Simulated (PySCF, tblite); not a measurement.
**C₂H₇BCl₃Ga: geometry, infrared bands and NMR shifts**

Aim: predict the infrared bands and NMR shifts of C₂H₇BCl₃Ga (`ClCC[BH-]1[Cl+][GaH2-][Cl+]1`).

Programs: tblite 0.8.0 and PySCF 2.14.0, with density-fitted response routines of our own. Each step states its level of theory. These are calculated values for one molecule in the gas phase, unless marked as measured. Atoms are numbered from 0 throughout.

## Step 1: The starting structure

14 atoms, charge 0, multiplicity 1; geometry from: force field or distance geometry start.

Bonds of the start (Å): Cl0–C1 1.76, C1–C2 1.53, C2–B3 1.55, B3–Cl4 1.85, Cl4–Ga5 2.21, Ga5–Cl6 2.20, Cl6–B3 1.87, C1–H7 1.13, C1–H8 1.14, C2–H9 1.11, C2–H10 1.11, B3–H11 1.19, Ga5–H12 1.59, Ga5–H13 1.60.

## Step 2: Relaxing the molecule with GFN2-xTB

The job: settings as JSON, then the geometry in Å.

```
{"job": {"kind": "relax", "xc": "GFN2-xTB", "basis": "xTB"}, "charge": 0, "multiplicity": 1}
Cl    -3.696500     0.409800    -0.575400
C     -2.069700     0.355600     0.090000
C     -1.031900     0.103900    -1.007500
B      0.403800     0.059100    -0.437200
Cl     1.467100     1.562900    -0.593700
Ga     2.695600     0.683100     1.020900
Cl     0.565000     0.314100     1.411800
H     -1.887200     1.359100     0.579700
H     -1.960900    -0.399300     0.931200
H     -1.207600     0.794700    -1.852800
H     -1.270900    -0.906600    -1.411800
H      1.054100    -0.905800    -0.703200
H      3.407100     1.712500     2.004600
H      3.531300    -0.583500     0.521300
```

Run with:

```
$ OMP_NUM_THREADS=1 python probes_run.py task.json out
```

This one command runs all jobs of the session in turn.

The log of the run:

```text
step      E/eV     max force
  0    -653.65406    3.026
  1    -653.99652    1.996
  2    -654.20441    0.842
  3    -654.26626    0.561
  4    -654.29904    0.507
  5    -654.31967    0.494
  6    -654.34266    0.399
  7    -654.36062    0.354
  8    -654.37125    0.273
  9    -654.37857    0.278
 10    -654.38621    0.237
 11    -654.39406    0.305
 12    -654.40168    0.251
 13    -654.40927    0.244
 14    -654.41692    0.233
 15    -654.42403    0.253
 16    -654.42958    0.199
 17    -654.43347    0.170
 18    -654.43746    0.199
 19    -654.44310    0.218
 20    -654.44951    0.246
 21    -654.45480    0.188
 22    -654.45831    0.185
 23    -654.46134    0.163
 24    -654.46536    0.186
 25    -654.47030    0.184
 26    -654.47498    0.183
 27    -654.47905    0.179
 28    -654.48327    0.158
 29    -654.48724    0.151
 30    -654.49112    0.140
 31    -654.49458    0.147
 32    -654.49741    0.185
 33    -654.50043    0.175
 34    -654.50471    0.237
 35    -654.51063    0.288
 36    -654.51755    0.266
 37    -654.52409    0.242
 38    -654.52943    0.182
 39    -654.53437    0.233
 40    -654.54072    0.258
 41    -654.54758    0.225
 42    -654.55409    0.235
 43    -654.56074    0.210
 44    -654.56943    0.198
 45    -654.57356    0.209
 46    -654.58166    0.210
 47    -654.58755    0.182
 48    -654.59548    0.228
 49    -654.60451    0.275
 50    -654.61404    0.293
 51    -654.62602    0.242
 52    -654.63901    0.299
 53    -654.65227    0.357
 54    -654.67163    0.336
 55    -654.69094    0.431
 56    -654.69039    0.417
 57    -654.71149    0.369
 58    -654.72012    0.232
 59    -654.72909    0.202
 60    -654.73823    0.202
 61    -654.74130    0.137
 62    -654.74559    0.133
 63    -654.74854    0.143
 64    -654.75187    0.138
 65    -654.75357    0.096
 66    -654.75462    0.073
 67    -654.75531    0.057
 68    -654.75597    0.060
 69    -654.75649    0.046
 70    -654.75695    0.045
 71    -654.75730    0.049
 72    -654.75766    0.047
 73    -654.75804    0.040
 74    -654.75845    0.052
 75    -654.75888    0.075
 76    -654.75938    0.086
 77    -654.76001    0.081
 78    -654.76076    0.063
 79    -654.76156    0.070
 80    -654.76238    0.060
 81    -654.76319    0.069
 82    -654.76391    0.064
 83    -654.76453    0.045
 84    -654.76509    0.050
 85    -654.76567    0.056
 86    -654.76636    0.066
 87    -654.76710    0.075
 88    -654.76773    0.060
 89    -654.76828    0.053
 90    -654.76882    0.061
 91    -654.76939    0.049
 92    -654.76993    0.069
 93    -654.77057    0.061
 94    -654.77135    0.086
 95    -654.77245    0.105
 96    -654.77373    0.091
 97    -654.77477    0.069
 98    -654.77519    0.072
 99    -654.77557    0.058
100    -654.77583    0.048
101    -654.77659    0.042
102    -654.77704    0.041
103    -654.77761    0.055
104    -654.77800    0.053
105    -654.77831    0.053
106    -654.77858    0.045
107    -654.77887    0.038
108    -654.77914    0.052
109    -654.77937    0.038
110    -654.77959    0.033
111    -654.77976    0.029
112    -654.77988    0.037
113    -654.78004    0.040
114    -654.78016    0.025
115    -654.78025    0.019
116    -654.78030    0.012
117    -654.78033    0.013
118    -654.78035    0.012
119    -654.78038    0.011
120    -654.78040    0.010
```

Step by step: (not every step is listed)

```tsv
step	energy from step 0 (eV)	largest force (eV/Å)
0	0.0000	3.0264
1	-0.3425	1.9960
2	-0.5504	0.8425
3	-0.6122	0.5611
4	-0.6450	0.5073
5	-0.6656	0.4942
6	-0.6886	0.3987
7	-0.7066	0.3536
8	-0.7172	0.2731
18	-0.7834	0.1989
28	-0.8292	0.1582
38	-0.8754	0.1822
48	-0.9414	0.2282
58	-1.0661	0.2316
68	-1.1019	0.0604
78	-1.1067	0.0633
88	-1.1137	0.0602
98	-1.1211	0.0725
108	-1.1251	0.0518
115	-1.1262	0.0194
116	-1.1262	0.0124
117	-1.1263	0.0128
118	-1.1263	0.0121
119	-1.1263	0.0112
120	-1.1263	0.0103
```

Close pairs (by a distance rule), those that changed most:

```tsv
bond	before (Å)	after (Å)	change (Å)
Ga5–Cl6	2.197	2.267	+0.070
C2–B3	1.545	1.614	+0.068
Cl4–Ga5	2.211	2.268	+0.057
B3–Cl4	1.848	1.899	+0.050
Ga5–H13	1.598	1.551	-0.047
Ga5–H12	1.592	1.550	-0.042
C1–H8	1.135	1.094	-0.041
C1–H7	1.131	1.095	-0.037
```

The end geometry stands in the next job.

## Step 3: Vibrational analysis with GFN2-xTB

The job: settings as JSON, then the geometry in Å.

```
{"job": {"kind": "ir", "xc": "GFN2-xTB", "basis": "xTB"}, "charge": 0, "multiplicity": 1}
Cl    -3.179433     1.202428     0.205145
C     -1.430194     0.818496     0.245232
C     -1.043941    -0.098173    -0.906287
B      0.524090    -0.475817    -0.964599
Cl     1.579432     1.102483    -0.981767
Ga     2.039818     0.741583     1.209796
Cl     1.076080    -1.242548     0.685247
H     -0.910146     1.780089     0.190693
H     -1.247082     0.351362     1.217876
H     -1.336981     0.381830    -1.842503
H     -1.635965    -1.013181    -0.835435
H      0.857165    -1.176601    -1.848838
H      1.141265     1.584327     2.150427
H      3.565213     0.603301     1.452847
```

The log of the run:

```text
mode    cm-1     km/mol
  1      52.7      0.81
  2      62.3      1.74
  3      91.3      0.01
  4     144.3      0.29
  5     181.4     10.99
  6     225.8     13.59
  7     238.1     12.92
  8     246.3      9.63
  9     319.2     22.57
 10     339.0      0.09
 11     409.8     68.27
 12     422.5      0.13
 13     434.4      7.45
 14     521.4    288.26
 15     573.4     23.39
 16     695.6    350.92
 17     746.4      5.42
 18     760.8     23.14
 19     856.8      5.34
 20     924.4      0.01
 21     985.6    135.92
 22    1038.7    131.39
 23    1083.9     12.64
 24    1111.0     13.71
 25    1222.9      6.85
 26    1248.3      3.07
 27    1292.7     33.76
 28    1422.3      0.25
 29    1484.2     14.60
 30    1711.2    466.91
 31    1713.0    183.14
 32    2595.8     52.86
 33    2915.0      9.22
 34    2917.8     23.95
 35    2980.2     13.88
 36    2994.9      2.60
```

The strongest bands and the atoms that carry them (share of the mass-weighted mode):

```tsv
cm⁻¹	km/mol	atoms
410	68.3	H13 48 %, H12 40 %
521	288.3	H12 43 %, H13 42 %
696	350.9	H12 53 %, H13 45 %
986	135.9	H11 70 %, B3 10 %
1039	131.4	H11 39 %, B3 30 %, C2 18 %
1711	466.9	H12 91 %
1713	183.1	H13 92 %
2596	52.9	H11 92 %
```

## Step 4: NMR shieldings: PBE0/pcSseg-1

Same as in step 3 but for these lines:

```diff
@@ -1,2 +1,2 @@
-{"job": {"kind": "ir", "xc": "GFN2-xTB", "basis": "xTB"}, "charge": 0, "multiplicity": 1}
+{"job": {"kind": "nmr", "xc": "PBE0", "basis": "pcSseg-1"}, "charge": 0, "multiplicity": 1}
 Cl    -3.179433     1.202428     0.205145
```

With the program's defaults for keys left out, this is: GIAO PBE0/pcSseg-1 NMR shielding, non-relativistic, gas phase.

The log of the run:

```text
coarse grid: 59208 points
cycle   1  E = -3409.5964718093  dE =  1.789e-01  |g| = 1.008e+00  |ddm| = 3.488e+00
cycle   2  E = -3409.5530294945  dE =  4.344e-02  |g| = 1.170e+00  |ddm| = 1.247e+00
cycle   3  E = -3409.6909322465  dE = -1.379e-01  |g| = 7.166e-02  |ddm| = 7.212e-01
cycle   4  E = -3409.6914816523  dE = -5.494e-04  |g| = 2.294e-02  |ddm| = 6.490e-02
cycle   5  E = -3409.6916037392  dE = -1.221e-04  |g| = 4.585e-03  |ddm| = 2.278e-02
cycle   6  E = -3409.6916084299  dE = -4.691e-06  |g| = 1.890e-03  |ddm| = 6.779e-03
final grid: 119760 points
cycle   7  E = -3409.6916109153  dE =  5.944e-07  |g| = 2.468e-03  |ddm| = 4.810e-03
cycle   8  E = -3409.6916094516  dE =  1.464e-06  |g| = 3.439e-03  |ddm| = 5.806e-03
cycle   9  E = -3409.6916124101  dE = -2.959e-06  |g| = 1.425e-04  |ddm| = 3.340e-03
cycle  10  E = -3409.6916124148  dE = -4.651e-09  |g| = 1.528e-05  |ddm| = 1.501e-04
cycle  11  E = -3409.6916124148  dE = -5.366e-11  |g| = 4.122e-06  |ddm| = 1.620e-05
converged SCF energy = -3409.6916124148

GIAO shielding tensors (ppm)
atom      isotropic    diamagn.    paramagn.     s11        s22        s33       span
  0 Cl     841.770    1144.312    -302.542    655.444    781.490   1088.376    432.932
  1 C      137.720     245.091    -107.371    104.787    134.557    173.815     69.027
  2 C      151.466     248.525     -97.060    137.735    147.689    168.973     31.238
  3 B       95.579     186.926     -91.347     79.394    103.093    104.251     24.858
  4 Cl     922.456    1149.089    -226.633    718.919    994.885   1053.565    334.645
  5 Ga    1428.472    2637.506   -1209.034   1231.838   1337.116   1716.462    484.624
  6 Cl     922.447    1149.254    -226.807    717.936    994.666   1054.739    336.803
  7 H       27.544      29.046      -1.502     20.161     27.816     34.655     14.494
  8 H       27.552      29.161      -1.609     20.219     27.982     34.454     14.234
  9 H       30.198      30.062       0.136     25.992     29.436     35.165      9.173
 10 H       30.166      30.147       0.019     26.042     29.343     35.113      9.071
 11 H       27.384      28.577      -1.193     25.377     25.903     30.873      5.497
 12 H       26.165      27.684      -1.520     19.421     22.738     36.334     16.913
 13 H       26.349      27.317      -0.967     20.084     20.549     38.416     18.332
```

Wall time 69 s (1 thread of Arm Neoverse N1, shared host); peak memory 0.93 GiB.

The references, computed at this level on geometries of the same kind, shield at (ppm): 1H TMS 31.72, 13C TMS 186.9, 11B BF3·OEt2 100.1, 35Cl HCl 950. Their shielding less the atom's gives the shift. The references are single molecules in the gas phase. Atoms listed in one row are averaged.

```tsv
atoms	environment	σ (ppm)	δ (ppm)
C1	sp3 CH2 bonded to Cl	137.7	49.2
C2	sp3 CH2 bonded to B	151.5	35.5
H12	hydrogen on a Ga bonded to 2 Cl, in a 4-membered ring	26.16	5.55
H13	hydrogen on a Ga bonded to 2 Cl, in a 4-membered ring	26.35	5.37
H11	hydrogen on a boron bonded to C, 2 Cl, in a 4-membered ring	27.38	4.33
H7, H8	hydrogen on an sp3 CH2 bonded to Cl	27.55	4.17
H9, H10	hydrogen on an sp3 CH2 bonded to B	30.18	1.54
Cl0	chlorine bonded to C	842	108
Cl4, Cl6	chlorine bonded to B, Ga, in a 4-membered ring	922	27
B3	boron bonded to C, 2 Cl, H, in a 4-membered ring	95.6	4.5
Ga5	Ga bonded to 2 Cl, 2 H, in a 4-membered ring	1428	–
```

The run also stored atomic charges by several schemes (e):

```tsv
atoms	Mulliken	IAO	Hirshfeld	ESP fit
Cl0	-0.16	-0.13	-0.09	-0.20
C1	-0.23	-0.23	-0.05	-0.17
C2	-0.38	-0.40	-0.16	0.22
B3	0.13	-0.07	0.05	0.05
Cl4, Cl6	-0.22	-0.02	0.04	-0.11
Ga5	0.47	0.47	0.35	0.62
```

Mayer bond orders: Cl0–C1 0.98, C1–C2 1.03, C2–B3 0.97, B3–Cl4 0.66, Cl4–Ga5 0.51, Ga5–Cl6 0.51, Cl6–B3 0.66.

## Step 5: Results

| quantity | value |
| --- | --- |
| strongest single infrared mode (GFN2-xTB) | 1711 cm⁻¹, 467 km/mol |
| zero-point energy (GFN2-xTB) | 52.8 kcal/mol |
| 13C shifts against TMS (PBE0/pcSseg-1) | 49.2, 35.5 ppm |
| 1H shifts against TMS (PBE0/pcSseg-1, means over atoms taken as alike) | 5.55, 5.37, 4.33, 4.17, 1.54 ppm |
| 35Cl shifts against HCl (PBE0/pcSseg-1, means over atoms taken as alike) | 108, 27 ppm |
| 11B shifts against BF3·OEt2 (PBE0/pcSseg-1) | 4.5 ppm |
| shieldings of Ga (PBE0/pcSseg-1) | Ga5 1428.5 ppm |

**Reading.** Relaxing lowered the energy by 1.126 eV in 120 steps; the close pair that moved most is Ga5–Cl6, from 2.197 to 2.267 Å. No mode is imaginary among the 36: a minimum at this level. GFN2-xTB is a fitted tight-binding method: band positions and strengths are rough. Its intensities can rank the bands wrongly. C1 (sp3 CH2 bonded to Cl) lies farthest downfield among carbon, at 49.2 ppm; pulled downfield by the heteroatom. At PBE0/pcSseg-1: The widest tensor belongs to Ga5: span 485 ppm, with a paramagnetic part of -1209 ppm. Spin-orbit coupling is left out, which matters for shieldings and couplings at and beside the heavy atoms.
